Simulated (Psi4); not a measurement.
# CAM-B3LYP/def2-TZVP (core potential) run of BaS (SMILES [S][Ba])

What is the vertical singlet–triplet gap of BaS at CAM-B3LYP/def2-TZVP (core potential)? 

Program for the calculation: Psi4 1.11.

2 further runs of the same task are left out: 1 that didn't finish, 1 set aside as unsound or not needed.

## Step 1: The molecule

The species is BaS (2 atoms), meant as a singlet with charge 0. As SMILES, `[S][Ba]`. The bond length is the measured one.

Bond lengths: S1–Ba2 2.507 Å.

## Step 2: A single-point energy at CAM-B3LYP/def2-TZVP (core potential)

File bas.py:

```python
import psi4

psi4.set_memory(1600000000)
psi4.set_num_threads(1)
psi4.core.set_output_file('bas.out', False)

mol = psi4.geometry("""
0 1
S      0.000000     0.000000     0.000000
Ba     0.000000     0.000000     2.507400
symmetry c1
""")

psi4.set_options({
    'puream': True,
    'e_convergence': 1e-09,
    'd_convergence': 1e-08,
    'scf_type': 'pk',
    'dft_radial_points': 99,
    'dft_spherical_points': 590,
})

e, wfn = psi4.energy("cam-b3lyp/def2-TZVP", molecule=mol, return_wfn=True)
psi4.oeprop(wfn, "QUADRUPOLE", "MAYER_INDICES", "MULLIKEN_CHARGES")
print(f'cam-b3lyp/def2-TZVP energy: {e:.10f} Eh')
for k, v in sorted(psi4.core.scalar_variables().items()):
    print(f'{k:45s} {v:18.10f}')
```

Command:

```console
$ python bas.py
```

bas.out (excerpt; [...] marks lines left out):

```text
[...]
    !!!  WARNING: ECP capability is in beta. Please check occupations closely.  !!!
[...]
  Running in c1 symmetry.
[...]
  Nuclear repulsion =   33.767390008454974
[...]
  Multiplicity = 1
[...]
  Nalpha       = 13
  Nbeta        = 13
[...]
    Number of basis functions: 77
[...]
   @RKS iter   1:  -423.37722547926705   -1.53578e-02   9.56581e-03 ADIIS/DIIS
[...]
   @RKS iter  13:  -423.69350563854573   -1.61435e-11   7.04268e-09 DIIS
[...]
    Orbital Energies [Eh]
    ---------------------
    Doubly Occupied:
       1A    -88.777139     2A     -7.856342     3A     -5.816586
       4A     -5.816586     5A     -5.815666     6A     -1.373679
       7A     -0.784991     8A     -0.768693     9A     -0.768693
      10A     -0.582255    11A     -0.213972    12A     -0.213972
      13A     -0.209507
[...]
  @RKS Final Energy:  -423.69350563854573
   => Energetics <=
    Nuclear Repulsion Energy =             33.7673900084549743
    One-Electron Energy =                -661.7965062242343492
    Two-Electron Energy =                 226.4012262223420180
    DFT Exchange-Correlation Energy =     -22.0656156451083660
    Empirical Dispersion Energy =           0.0000000000000000
    VV10 Nonlocal Energy =                  0.0000000000000000
    Total Energy =                       -423.6935056385457301
[...]
 Multipole Moments:
 ------------------------------------------------------------------------------------
     Multipole            Electronic (a.u.)      Nuclear  (a.u.)        Total (a.u.)
 ------------------------------------------------------------------------------------
 L = 1.  Multiply by 2.5417464519 to convert [e a0] to [Debye]
 Dipole X            :         -0.0000003            0.0000000           -0.0000003
 Dipole Y            :          0.0000001            0.0000000            0.0000001
 Dipole Z            :         57.0754512          -52.6265014            4.4489498
 Magnitude           :                                                    4.4489498
 L = 2.  Multiply by 1.3450342976 to convert [e a0^2] to [Debye ang]
 Quadrupole XX       :        -27.3412863            0.0000000          -27.3412863
 Quadrupole XY       :         -0.0000000            0.0000000           -0.0000000
[...]
  Mulliken Charges: (a.u.)
   Center  Symbol    Alpha    Beta     Spin     Total
       1     S     8.38664  8.38664  0.00000 -0.77328
       2    BA     4.61336  4.61336  0.00000  0.77328
   Total alpha = 13.00000, Total beta = 13.00000, Total charge = -0.00000
  Mayer Bond Indices:
[...]
```

The script printed:

```text
cam-b3lyp/def2-TZVP energy: -423.6935056385 Eh
CURRENT ENERGY                                   -423.6935056385
CURRENT REFERENCE ENERGY                         -423.6935056385
DD SOLVATION ENERGY                                 0.0000000000
DFT FUNCTIONAL TOTAL ENERGY                      -423.6935056385
DFT TOTAL ENERGY                                 -423.6935056385
DFT VV10 ENERGY                                     0.0000000000
DFT XC ENERGY                                     -22.0656156451
GRID ELECTRONS ALPHA                               12.9999999721
GRID ELECTRONS BETA                                12.9999999721
GRID ELECTRONS TOTAL                               25.9999999443
NUCLEAR REPULSION ENERGY                           33.7673900085
ONE-ELECTRON ENERGY                              -661.7965062242
PCM POLARIZATION ENERGY                             0.0000000000
PE ENERGY                                           0.0000000000
SCF ITERATION ENERGY                             -423.6935056385
SCF ITERATIONS                                     13.0000000000
SCF TOTAL ENERGY                                 -423.6935056385
TWO-ELECTRON ENERGY                               226.4012262223
XC GRID RADIAL POINTS                              99.0000000000
XC GRID SPHERICAL POINTS                          590.0000000000
XC GRID TOTAL POINTS                           111978.0000000000
```

Run time: 15 s. Hardware: 1 thread of Intel Xeon Platinum 8259CL at 2.50GHz (Skylake/Cascade Lake), shared host; peak memory 0.53 GiB.

## Step 3: The triplet: energy and forces at UCAM-B3LYP/def2-TZVP (core potential)

File job.dat:

```
memory 1600 mb

molecule mol {
  0 3
  S      0.000000     0.000000     0.000000
  Ba     0.000000     0.000000     2.507400
  symmetry c1
  no_reorient
  no_com
}

set globals {
  reference uks
  puream true
  e_convergence 1e-09
  d_convergence 1e-08
  scf_type pk
  dft_radial_points 99
  dft_spherical_points 590
  maxiter 100
}

result, w = gradient('cam-b3lyp/def2-TZVP', return_wfn=True)
oeprop(w, 'QUADRUPOLE', 'MULLIKEN_CHARGES', 'WIBERG_LOWDIN_INDICES')
print_variables()
```

Command:

```console
$ psi4 -n 1 job.dat job.out
```

job.out (excerpt; [...] marks lines left out):

```text
[...]
    !!!  WARNING: ECP capability is in beta. Please check occupations closely.  !!!
[...]
  Running in c1 symmetry.
[...]
  Nuclear repulsion =   33.767390008454967
[...]
  Multiplicity = 3
[...]
  Nalpha       = 14
  Nbeta        = 12
[...]
    Number of basis functions: 77
[...]
   @UKS iter   1:  -423.52256366933921   -1.60443e-01   6.45425e-03 DIIS/ADIIS
[...]
   @UKS iter  12:  -423.63618851539491   -2.76827e-11   5.95379e-09 DIIS
[...]
   @S^2 Observed:                2.004452057E+00
[...]
  @UKS Final Energy:  -423.63618851539491
   => Energetics <=
    Nuclear Repulsion Energy =             33.7673900084549672
    One-Electron Energy =                -659.6535050758882335
    Two-Electron Energy =                 224.2373349291791840
    DFT Exchange-Correlation Energy =     -21.9874083771408273
    Empirical Dispersion Energy =           0.0000000000000000
    VV10 Nonlocal Energy =                  0.0000000000000000
    Total Energy =                       -423.6361885153949061
[...]
  -Total Gradient:
     Atom            X                  Y                   Z
    ------   -----------------  -----------------  -----------------
       1        0.000000000006     0.000000000328     0.029907062123
       2       -0.000000000005    -0.000000000325    -0.029915873165
[...]
 Multipole Moments:
 ------------------------------------------------------------------------------------
     Multipole            Electronic (a.u.)      Nuclear  (a.u.)        Total (a.u.)
 ------------------------------------------------------------------------------------
 L = 1.  Multiply by 2.5417464519 to convert [e a0] to [Debye]
 Dipole X            :          0.0000000            0.0000000            0.0000000
 Dipole Y            :         -0.0000001            0.0000000           -0.0000001
 Dipole Z            :        -45.9551281           47.3829929            1.4278647
 Magnitude           :                                                    1.4278647
 L = 2.  Multiply by 1.3450342976 to convert [e a0^2] to [Debye ang]
 Quadrupole XX       :        -33.8876357            0.0000000          -33.8876357
 Quadrupole XY       :         -0.0000000            0.0000000           -0.0000000
[...]
```

Wall time 41 s (1 thread of Intel Xeon Platinum 8259CL at 2.50GHz (Skylake/Cascade Lake), shared host); peak memory 0.53 GiB.

## Step 4: What came out

Level: CAM-B3LYP/def2-TZVP (core potential).

| quantity | value |
| --- | --- |
| singlet: total energy | -423.69351 Eh |
| singlet: dipole moment | 11.31 D |
| singlet: HOMO energy | -5.70 eV |
| singlet: LUMO energy | -1.26 eV |
| singlet: HOMO–LUMO gap | 4.44 eV |
| triplet: total energy | -423.63619 Eh |
| triplet: dipole moment | 3.63 D |
| triplet: HOMO energy (highest over α and β) | -4.22 eV |
| triplet: LUMO energy (lowest over α and β) | -2.88 eV |
| triplet: ⟨S²⟩ | 2.004 |
| triplet: largest force on an atom | 1.538 eV/Å |
| vertical energy of the triplet above the singlet | 1.560 eV |

At this shape the triplet lies 1.56 eV (150 kJ/mol) above the singlet.
